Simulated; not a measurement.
# GaSn: candidate structures, part 2 of 3

2 trial structures of GaSn are relaxed, then compared.

DFT PBE, scalar-relativistic, plane waves, PAW.

## Step 5: A first look at the start (candidate B)

Contents of input.yaml:

```yaml
crystal:
  lattice:
    - [3.5425095913, 0.0, 0.0]
    - [0.0, 3.5425095913, 0.0]
    - [0.0, 0.0, 3.5425095913]
  atoms:
    - { symbol: Ga, position: [0.0, 0.0, 0.0] }
    - { symbol: Sn, position: [0.5, 0.5, 0.5] }
basis:
  ecutwfc: 420
kpoints:
  mp_grid: { grid: [6, 6, 6] }
hamiltonian:
  xc: pbe
scf:
  occupations: { method: gaussian, width: 0.1 }
  lower_state_search: "off"
output:
  forces: true
  stress: true
  eigenvalues: true
```

On the command line:

```console
dft run input.yaml --threads 1 --pin off --max-ram 2560MiB --backend cpu --events-out ev --progress --plain --runs-dir out
```

The log of the run, cut to the lines that bear on the results:

```text
Warning: RAYON_NUM_THREADS=1 ignored (pool sized by the plan → 1); use --threads N
[...]
Pseudopotentials: kind: paw
Pseudopotential: Ga, paw, valence charge 13, recommended cutoff 420 eV (normal), Ga.paw
Pseudopotential: Sn, paw, valence charge 14, recommended cutoff 420 eV (normal), Sn.paw
Functional definition: PBE
[...]
Crystal: 2 atoms, lattice volume = 44.456 Å³
[...]
Entropy (-TS):   -0.011817 eV (-5.909 meV/atom)
Fermi energy:    11.050189 eV
[...]
--- Forces (eV/Å), atoms counted from 1 ---
  atom   1  Ga    -0.00000000    -0.00000000     0.00000000
  atom   2  Sn     0.00000000     0.00000000     0.00000000
[...]
--- Stress (GPa, compression-positive) ---
        2.441244       0.000000       0.000000
        0.000000       2.441244      -0.000000
        0.000000      -0.000000       2.441244
  P = ⅓ Tr σ = 2.4412 GPa (24.412 kbar)
--- Band table (eV; the first three rows and the last of 20) ---
[... band rows left out ...]
[...]
```

Run time: 2.7 s. Hardware: 1 thread of Arm Neoverse N1, shared host; peak memory 0.32 GiB.

From the probe: pressure 2.4 GPa, largest force 0.00 eV/Å, gap on this mesh none (metal). The gap decides the next run's mesh: 16×16×16 points.

## Step 6: Full relaxation (candidate B)

Changes to input.yaml since step 5:

```diff
@@ -11,3 +11,3 @@
 kpoints:
-  mp_grid: { grid: [6, 6, 6] }
+  mp_grid: { grid: [16, 16, 16] }
 hamiltonian:
@@ -16,3 +16,2 @@
   occupations: { method: gaussian, width: 0.1 }
-  lower_state_search: "off"
 output:
@@ -21 +20,6 @@
   eigenvalues: true
+relax:
+  adjacent_minimum: "off"
+  f_tol: 0.01
+  max_steps: 80
+  cell: { stress_tol: 0.05 }
```

On the command line:

```console
dft run input.yaml --threads 1 --pin off --max-ram 2560MiB --backend cpu --events-out ev --progress --plain --runs-dir out
```

The log of the run:

```text
Warning: RAYON_NUM_THREADS=1 ignored (pool sized by the plan → 1); use --threads N
[... 9 set-up lines as earlier in the session ...]
Crystal: 2 atoms, lattice volume = 44.456 Å³
Basis set: ecut = 420 eV, 895 PW (Γ), exchange–correlation on 48×48×48 points (8 copies of the dense FFT grid, shifted against one another)
Bands: 18, of which v1, the nominal top of the filled ones, is band 14 counted from 1 (13 counted from 0)
Symmetry: 48 space group operations
Space group: Pm-3m (ITA 221), of the structure as read, at distance tolerance 3.5e-5 Å
k-points: 165 of 4096
[... 8 set-up lines as earlier in the session ...]
SCF iter   1: F=—  HF=-9807.078766 eV  |F-HF|=—  |Δ(HF+E_count)|=         —  Δρ=1.49e-3  dr2=1.61e-3  ethr=1.77e-3  ⟨swp⟩=6.1  Hψ=31690  notcnv=0  defer=139
automatic band count: the SCF goes on with 22 bands, as 18 were too few: the levels above may hold too much charge
preconditioner: auto → Kerker (q_TF=auto, 2.511 Å⁻¹)  [metal: Δε(μ)=0.006 eV  Ē_g=22.483 eV  σ=0.100 eV  W_gap=0.03  n_scr=18 (ndim 8)  ℏωp=28.9 eV  f_vac=0.000  D(μ)=1.24/eV (n_scr^D=6)]
SCF iter   2: F=—  HF=-9807.077868 eV  |F-HF|=—  |Δ(HF+E_count)|=   8.98e-4  Δρ=8.97e-4  dr2=6.94e-4  ethr=5.96e-6  ⟨swp⟩=2.0  Hψ=6010  notcnv=0  defer=148
SCF iter   3: F=—  HF=-9807.077731 eV  |F-HF|=—  |Δ(HF+E_count)|=   1.37e-4  Δρ=4.46e-4  dr2=1.04e-4  ethr=2.57e-6  ⟨swp⟩=2.5  Hψ=5253  notcnv=0  defer=148
SCF iter   4: F=—  HF=-9807.077686 eV  |F-HF|=—  |Δ(HF+E_count)|=   4.52e-5  Δρ=1.82e-4  dr2=9.98e-6  ethr=3.85e-7  ⟨swp⟩=2.4  Hψ=5312  notcnv=0  defer=148
SCF iter   5: F=—  HF=-9807.077679 eV  |F-HF|=—  |Δ(HF+E_count)|=   6.66e-6  Δρ=6.93e-5  dr2=1.40e-6  ethr=3.70e-8  ⟨swp⟩=2.0  Hψ=5329  notcnv=0  defer=148
SCF iter   6: F=—  HF=-9807.077679 eV  |F-HF|=—  |Δ(HF+E_count)|=   3.73e-7  Δρ=1.43e-5  dr2=6.78e-8  ethr=3.70e-10  ⟨swp⟩=7.2  Hψ=20508  notcnv=0
SCF iter   7: F=-9807.077679 eV  HF=-9807.077679 eV  |F-HF|=2.38e-8  |Δ(HF+E_count)|=   3.78e-8  Δρ=7.40e-6  dr2=1.95e-8  ethr=2.51e-10  ⟨swp⟩=4.8  Hψ=12716  notcnv=0
SCF 1 converged in 7 iterations: F = -9807.077679 eV  dr2 = 1.95e-8
relax step   1: F+E_penalty+E_count = -9807.07767897 eV  Δ(F+E_penalty+E_count) = +0.000e0 eV  max|allowed force component| = 3.208e-29 eV/Å  Δτ_max = 0.0000 Å  P = +3.231 GPa  Ω = 44.456 Å³  (7 SCF iters, dr2 threshold 1.00e-7 eV, accepted)
Crystal: 2 atoms, lattice volume = 47.729 Å³
Basis set: ecut = 420 eV, 925 PW (Γ), exchange–correlation on 48×48×48 points (8 copies of the dense FFT grid, shifted against one another)
Bands: 22, of which v1, the nominal top of the filled ones, is band 14 counted from 1 (13 counted from 0)
[... 2 set-up lines as earlier in the session ...]
iter 1 solved again at ethr=3.76e-6 eV; its pass at ethr=3.10e-3 eV (dr2=1.02e-3 eV) is discarded
SCF iter   1: F=—  HF=-9807.103716 eV  |F-HF|=—  |Δ(HF+E_count)|=         —  Δρ=1.43e-3  dr2=1.16e-3  ethr=3.76e-6  ⟨swp⟩=2.0  Hψ=23771  notcnv=0
preconditioner: auto → Kerker (q_TF=auto, 2.481 Å⁻¹)  [metal: Δε(μ)=0.037 eV  Ē_g=22.106 eV  σ=0.100 eV  W_gap=0.21  n_scr=18 (ndim 8)  ℏωp=27.9 eV  f_vac=0.000  D(μ)=1.42/eV (n_scr^D=6)]
SCF iter   2: F=—  HF=-9807.103483 eV  |F-HF|=—  |Δ(HF+E_count)|=   2.33e-4  Δρ=9.57e-4  dr2=4.93e-4  ethr=3.76e-6  ⟨swp⟩=1.0  Hψ=3689  notcnv=0
SCF iter   3: F=—  HF=-9807.103386 eV  |F-HF|=—  |Δ(HF+E_count)|=   9.74e-5  Δρ=2.22e-4  dr2=2.75e-5  ethr=1.83e-6  ⟨swp⟩=2.8  Hψ=5677  notcnv=0
SCF iter   4: F=—  HF=-9807.103359 eV  |F-HF|=—  |Δ(HF+E_count)|=   2.62e-5  Δρ=1.13e-4  dr2=3.96e-6  ethr=1.02e-7  ⟨swp⟩=2.0  Hψ=4990  notcnv=0
SCF iter   5: F=—  HF=-9807.103359 eV  |F-HF|=—  |Δ(HF+E_count)|=   5.98e-7  Δρ=3.08e-5  dr2=3.55e-7  ethr=1.47e-8  ⟨swp⟩=2.1  Hψ=4789  notcnv=0
SCF iter   6: F=-9807.103359 eV  HF=-9807.103359 eV  |F-HF|=6.38e-9  |Δ(HF+E_count)|=   4.30e-8  Δρ=5.91e-6  dr2=1.23e-8  ethr=7.41e-10  ⟨swp⟩=5.1  Hψ=16367  notcnv=0
SCF 2 converged in 6 iterations: F = -9807.103359 eV  dr2 = 1.23e-8
relax step   2: F+E_penalty+E_count = -9807.10335885 eV  Δ(F+E_penalty+E_count) = -2.568e-2 eV  max|allowed force component| = 5.867e-29 eV/Å  Δτ_max = 0.0000 Å  P = -0.389 GPa  Ω = 47.729 Å³  energy of the carried Pulay correction = -8.782e-4 eV  (6 SCF iters, dr2 threshold 2.00e-7 eV, accepted)
Crystal: 2 atoms, lattice volume = 47.355 Å³
iter 1 solved again at ethr=4.85e-8 eV; its pass at ethr=3.10e-3 eV (dr2=1.31e-5 eV) is discarded
SCF iter   1: F=—  HF=-9807.103971 eV  |F-HF|=—  |Δ(HF+E_count)|=         —  Δρ=1.50e-4  dr2=1.20e-5  ethr=4.85e-8  ⟨swp⟩=3.0  Hψ=21866  notcnv=0
preconditioner: auto → Kerker (q_TF=auto, 2.484 Å⁻¹)  [metal: Δε(μ)=0.023 eV  Ē_g=22.117 eV  σ=0.100 eV  W_gap=0.13  n_scr=18 (ndim 8)  ℏωp=28.0 eV  f_vac=0.000  D(μ)=1.41/eV (n_scr^D=6)]
SCF iter   2: F=—  HF=-9807.103965 eV  |F-HF|=—  |Δ(HF+E_count)|=   5.80e-6  Δρ=1.00e-4  dr2=4.85e-6  ethr=4.44e-8  ⟨swp⟩=1.0  Hψ=3672  notcnv=0
SCF iter   3: F=—  HF=-9807.103964 eV  |F-HF|=—  |Δ(HF+E_count)|=   7.99e-7  Δρ=2.88e-5  dr2=4.41e-7  ethr=1.80e-8  ⟨swp⟩=2.1  Hψ=4697  notcnv=0
SCF iter   4: F=-9807.103964 eV  HF=-9807.103964 eV  |F-HF|=1.65e-8  |Δ(HF+E_count)|=   3.33e-7  Δρ=1.07e-5  dr2=4.05e-8  ethr=7.41e-10  ⟨swp⟩=6.1  Hψ=16982  notcnv=0
SCF 3 converged in 4 iterations: F = -9807.103964 eV  dr2 = 4.05e-8
relax step   3: F+E_penalty+E_count = -9807.10396409 eV  Δ(F+E_penalty+E_count) = -6.052e-4 eV  max|allowed force component| = 4.191e-30 eV/Å  Δτ_max = 0.0000 Å  P = -0.044 GPa  Ω = 47.355 Å³  energy of the carried Pulay correction = -7.809e-4 eV  (4 SCF iters, dr2 threshold 2.00e-7 eV, accepted)
Basis set: ecut = 420 eV, 925 PW (Γ), exchange–correlation on 50×50×50 points (8 copies of the dense FFT grid, shifted against one another)
[... 1 set-up line as earlier in the session ...]
iter 1 solved again at ethr=1.44e-7 eV; its pass at ethr=3.10e-3 eV (dr2=3.89e-5 eV) is discarded
SCF iter   1: F=—  HF=-9807.103679 eV  |F-HF|=—  |Δ(HF+E_count)|=         —  Δρ=5.91e-4  dr2=3.95e-6  ethr=1.44e-7  ⟨swp⟩=2.3  Hψ=26015  notcnv=0
preconditioner: auto → Kerker (q_TF=auto, 2.484 Å⁻¹)  [metal: Δε(μ)=0.021 eV  Ē_g=22.119 eV  σ=0.100 eV  W_gap=0.12  n_scr=18 (ndim 8)  ℏωp=28.0 eV  f_vac=0.000  D(μ)=1.41/eV (n_scr^D=6)]
SCF iter   2: F=—  HF=-9807.104413 eV  |F-HF|=—  |Δ(HF+E_count)|=   7.34e-4  Δρ=3.02e-4  dr2=1.41e-6  ethr=1.46e-8  ⟨swp⟩=2.0  Hψ=4455  notcnv=0
SCF iter   3: F=—  HF=-9807.104651 eV  |F-HF|=—  |Δ(HF+E_count)|=   2.38e-4  Δρ=4.34e-5  dr2=2.75e-8  ethr=5.22e-9  ⟨swp⟩=2.0  Hψ=4834  notcnv=0
SCF iter   4: F=—  HF=-9807.104656 eV  |F-HF|=—  |Δ(HF+E_count)|=   4.70e-6  Δρ=7.48e-6  dr2=7.75e-9  ethr=1.02e-10  ⟨swp⟩=2.0  Hψ=5041  notcnv=0
SCF iter   5: F=—  HF=-9807.104656 eV  |F-HF|=—  |Δ(HF+E_count)|=   9.18e-8  Δρ=1.48e-6  dr2=7.95e-10  ethr=2.87e-11  ⟨swp⟩=2.0  Hψ=4789  notcnv=0
SCF iter   6: F=—  HF=-9807.104656 eV  |F-HF|=—  |Δ(HF+E_count)|=   1.74e-9  Δρ=4.83e-7  dr2=5.95e-11  ethr=2.94e-12  ⟨swp⟩=2.0  Hψ=5010  notcnv=0
SCF iter   7: F=-9807.104656 eV  HF=-9807.104656 eV  |F-HF|=3.64e-12  |Δ(HF+E_count)|=  4.00e-10  Δρ=7.27e-8  dr2=2.58e-12  ethr=1.00e-12  ⟨swp⟩=5.2  Hψ=12508  notcnv=0
SCF 4 converged in 7 iterations: F = -9807.104656 eV  dr2 = 2.58e-12
relax step   4: F+E_penalty+E_count = -9807.10465592 eV  Δ(F+E_penalty+E_count) = -6.918e-4 eV  max|allowed force component| = 3.065e-30 eV/Å  Δτ_max = 0.0000 Å  P = -0.055 GPa  Ω = 47.355 Å³  stress off target by 5.48e-2 GPa  SCF on the basis re-selected at this cell (its energy is not comparable with the rows above)  (7 SCF iters)
basis re-selected at this cell: Δ(F+E_penalty+E_count) = -6.918e-4 eV, ΔP = -0.011 GPa vs the last step (what re-selecting the basis moved, of the pressure what is left beyond the Pulay correction that the steps carried, after the strain that the cell walked since its last selection, with what the two solves' SCF thresholds leave and, on support functions, any second-order correction that the steps lacked; it is no measure of the basis error at this ecutwfc). The dense FFT grid was sized anew with the basis: this SCF ran on 25×25×25 points, the steps before it on 24×24×24, so part of this shift can come from that change (see relax.cell in the input reference). This SCF's stress stands 5.48e-2 GPa from its target on what of the cell is left free (relax.cell.stress_tol is 5.00e-2 GPa) and its largest allowed force component is 3.07e-30 eV/Å (relax.f_tol is 1.00e-2 eV/Å): not within both, so this SCF does not close the relaxation
Crystal: 2 atoms, lattice volume = 47.299 Å³
iter 1 solved again at ethr=8.35e-10 eV; its pass at ethr=3.10e-3 eV (dr2=2.25e-7 eV) is discarded
SCF iter   1: F=—  HF=-9807.104686 eV  |F-HF|=—  |Δ(HF+E_count)|=         —  Δρ=2.25e-5  dr2=2.76e-7  ethr=8.35e-10  ⟨swp⟩=3.3  Hψ=20559  notcnv=0
preconditioner: auto → Kerker (q_TF=auto, 2.485 Å⁻¹)  [metal: Δε(μ)=0.023 eV  Ē_g=22.126 eV  σ=0.100 eV  W_gap=0.13  n_scr=18 (ndim 8)  ℏωp=28.1 eV  f_vac=0.000  D(μ)=1.41/eV (n_scr^D=6)]
SCF iter   2: F=—  HF=-9807.104678 eV  |F-HF|=—  |Δ(HF+E_count)|=   7.46e-6  Δρ=1.50e-5  dr2=1.13e-7  ethr=8.35e-10  ⟨swp⟩=1.6  Hψ=4612  notcnv=0
SCF iter   3: F=—  HF=-9807.104678 eV  |F-HF|=—  |Δ(HF+E_count)|=   2.17e-8  Δρ=3.87e-6  dr2=8.54e-9  ethr=4.20e-10  ⟨swp⟩=2.1  Hψ=5098  notcnv=0
SCF iter   4: F=-9807.104678 eV  HF=-9807.104678 eV  |F-HF|=7.19e-10  |Δ(HF+E_count)|=   5.64e-9  Δρ=1.59e-6  dr2=9.26e-10  ethr=2.78e-11  ⟨swp⟩=4.2  Hψ=10741  notcnv=0
SCF 5 converged in 4 iterations: F = -9807.104678 eV  dr2 = 9.26e-10
relax step   5: F+E_penalty+E_count = -9807.10467823 eV  Δ(F+E_penalty+E_count) = -2.231e-5 eV  max|allowed force component| = 2.136e-30 eV/Å  Δτ_max = 0.0000 Å  P = -0.002 GPa  Ω = 47.299 Å³  energy of the carried Pulay correction = +1.238e-5 eV  (4 SCF iters, dr2 threshold 7.52e-9 eV, accepted)
iter 1 solved again at ethr=1.26e-7 eV; its pass at ethr=3.10e-3 eV (dr2=3.40e-5 eV) is discarded
SCF iter   1: F=—  HF=-9807.104672 eV  |F-HF|=—  |Δ(HF+E_count)|=         —  Δρ=1.20e-6  dr2=6.20e-10  ethr=1.26e-7  ⟨swp⟩=2.3  Hψ=26024  notcnv=0
eigensolver tolerance schedule: the retry pair's looser diagonalisation over-reported the residual by 54852.61 of it (diagonalisation noise at an unbounded share of the residual, at the tolerance the schedule requests for it); recorded, not acted on — ethr = c·dr2/N_el stays at c = 1.0e-1
preconditioner: auto → Kerker (q_TF=auto, 2.485 Å⁻¹)  [metal: Δε(μ)=0.022 eV  Ē_g=22.127 eV  σ=0.100 eV  W_gap=0.13  n_scr=18 (ndim 8)  ℏωp=28.1 eV  f_vac=0.000  D(μ)=1.41/eV (n_scr^D=6)]
SCF iter   2: F=—  HF=-9807.104667 eV  |F-HF|=—  |Δ(HF+E_count)|=   5.84e-6  Δρ=9.19e-7  dr2=4.21e-10  ethr=2.29e-12  ⟨swp⟩=3.1  Hψ=7657  notcnv=0
SCF iter   3: F=—  HF=-9807.104667 eV  |F-HF|=—  |Δ(HF+E_count)|=  1.64e-11  Δρ=5.14e-7  dr2=1.73e-10  ethr=1.56e-12  ⟨swp⟩=1.0  Hψ=3630  notcnv=0
SCF iter   4: F=-9807.104667 eV  HF=-9807.104667 eV  |F-HF|=3.64e-12  |Δ(HF+E_count)|=  3.46e-11  Δρ=1.22e-7  dr2=7.70e-12  ethr=1.00e-12  ⟨swp⟩=4.3  Hψ=15619  notcnv=0
SCF 6 converged in 4 iterations: F = -9807.104667 eV  dr2 = 7.70e-12
relax step   6: F+E_penalty+E_count = -9807.10466663 eV  Δ(F+E_penalty+E_count) = +1.160e-5 eV  max|allowed force component| = 1.118e-30 eV/Å  Δτ_max = 0.0000 Å  P = -0.002 GPa  Ω = 47.299 Å³  stress off target by 1.74e-3 GPa  SCF on the basis re-selected at this cell (its energy is not comparable with the rows above)  (4 SCF iters)
basis re-selected at this cell: Δ(F+E_penalty+E_count) = +1.160e-5 eV, ΔP = +0.000 GPa vs the last step (what re-selecting the basis moved, of the pressure what is left beyond the Pulay correction that the steps carried, after the strain that the cell walked since its last selection, with what the two solves' SCF thresholds leave and, on support functions, any second-order correction that the steps lacked; it is no measure of the basis error at this ecutwfc). This SCF's stress stands 1.74e-3 GPa from its target on what of the cell is left free (relax.cell.stress_tol is 5.00e-2 GPa) and its largest allowed force component is 1.12e-30 eV/Å (relax.f_tol is 1.00e-2 eV/Å): within both
SCF converged after 4 iterations
Free energy (F): -9807.104667 eV
Harris-Foulkes:  -9807.104667 eV  (|F-HF|=3.64e-12)
Internal energy: -9807.097632 eV  (E = F + TS)
E sigma→0 (E₀):  -9807.101149 eV
Entropy (-TS):   -0.007034 eV (-3.517 meV/atom)
Fermi energy:    10.027387 eV
--- Per-component energies (eV) ---
  E_band       = -122.794644
  E_kinetic    = 299.998903
  E_local      = -2662.432512  (includes V_loc(G=0)·N_el)
  E_nonlocal   = 388.867144
  E_hartree    = 1381.064721
  E_xc         = -452.112601
  E_vxc        = -154.157642  (∫ρ·V_xc dr)
  E_paw        = -6119.598325  (= ΣΔE_a)
  E_vpaw       = -757.199971  (= ΣTr[D̂ρ^β])
  E_aug_tail   = -0.000086  (compensation charges beyond the density's cutoff)
  E_ewald      = -2642.884876
  E_smearing   = -0.007034  (= −TS)
  E_closure    = -0.000000  (closes the sum)
  Σ components = -9807.104667   (vs F -9807.104667, Δ=0.00e0)
--- Forces (eV/Å), atoms counted from 1 ---
  atom   1  Ga    -0.00000000     0.00000000     0.00000000
  atom   2  Sn    -0.00000000    -0.00000000    -0.00000000
  max |Σ_I F_I| component: 2.15e-30 eV/Å
--- Stress (GPa, compression-positive) ---
       -0.001736      -0.000000       0.000000
       -0.000000      -0.001736       0.000000
        0.000000       0.000000      -0.001736
  P = ⅓ Tr σ = -0.0017 GPa (-0.017 kbar)
--- Band table (eV; the first three rows and the last of 165) ---
  k-point 0: bands = ["-11.4730", "-11.4730", "-11.4007", "-11.4007", "-11.4007", "-4.7998", "-4.7998", "-4.7541", "-4.7541", "-4.7541", "-0.8530", "9.1848", "10.4784", "10.4784", "10.4784", "14.6725", "14.6725", "19.7658", "19.7658", "19.7658", "24.1563", "24.1563"]
  k-point 1: bands = ["-11.4728", "-11.4702", "-11.4016", "-11.4016", "-11.4006", "-4.7997", "-4.7981", "-4.7550", "-4.7550", "-4.7541", "-0.8070", "8.7408", "10.5302", "10.5302", "10.6641", "14.7107", "15.0506", "19.4831", "19.5445", "19.5445", "23.4515", "23.5764"]
  k-point 2: bands = ["-11.4723", "-11.4622", "-11.4040", "-11.4040", "-11.4002", "-4.7996", "-4.7932", "-4.7575", "-4.7575", "-4.7543", "-0.6691", "7.8355", "10.6848", "10.6848", "10.9461", "14.8253", "16.0335", "18.7776", "18.9401", "18.9401", "22.3693", "23.2812"]
  k-point 164: bands = ["-11.4503", "-11.4503", "-11.4503", "-11.3549", "-11.3549", "-4.8042", "-4.8042", "-4.8042", "-4.7217", "-4.7217", "5.5630", "6.6632", "8.8545", "8.8545", "8.8545", "9.6651", "9.6651", "9.6651", "29.7955", "29.7955", "29.7955", "30.0480"]
--- Relaxed structure (4 steps of the walk, 4 accepted, 2 SCFs on fresh bases) ---
  F+E_penalty+E_count = -9807.10466663 eV   max|allowed force component| = 1.118e-30 eV/Å   (the final SCF, on the basis selected at the relaxed cell)
  cell:  # Å, volume = 47.2990 Å³
    - [3.6164633333831593, 4.092601131822875e-34, 1.0351873451081393e-33]
    - [-2.32716534946791e-34, 3.6164633333831593, -6.419766481290786e-35]
    - [1.163582674733955e-33, -6.419766481290786e-35, 3.6164633333831593]
  atoms:
    - { symbol: Ga, position: [2.899533820682152e-34, -3.6244172758498055e-35, 7.248834551707027e-35] }
    - { symbol: Sn, position: [0.5, 0.5, 0.5] }
```

Wall time 97 s (1 thread of Arm Neoverse N1, shared host); peak memory 0.49 GiB.

Step by step:

| step | energy from step 1 (eV/cell) | largest force component (eV/Å) | pressure (GPa) | volume (Å³) |
| --- | --- | --- | --- | --- |
| 1 | 0.0000 | 0.0000 | 3.23 | 44.46 |
| 2 | -0.0257 | 0.0000 | -0.39 | 47.73 |
| 3 | -0.0263 | 0.0000 | -0.04 | 47.36 |
| 4 | -0.0270 | 0.0000 | -0.05 | 47.36 |
| 5 | -0.0270 | 0.0000 | 0.00 | 47.30 |
| 6 | -0.0270 | 0.0000 | 0.00 | 47.30 |

Step 1 is the start. Steps 4, 6 each repeat the geometry before them on a plane-wave basis chosen anew, so the energy can jump there without any move.

|  | before | after | change |
| --- | --- | --- | --- |
| a (Å) | 3.543 | 3.616 | +2.1 % |
| b (Å) | 3.543 | 3.616 | +2.1 % |
| c (Å) | 3.543 | 3.616 | +2.1 % |
| volume (Å³/atom) | 22.23 | 23.65 | +6.4 % |
| shortest distance (Å) | 3.068 | 3.132 | +2.1 % |
| space group (0.01 Å) | Pm-3m | Pm-3m | same |

The run keeps the 48 symmetry operations of the start, so it could not have lowered the symmetry.

[end of part 2 of 3]
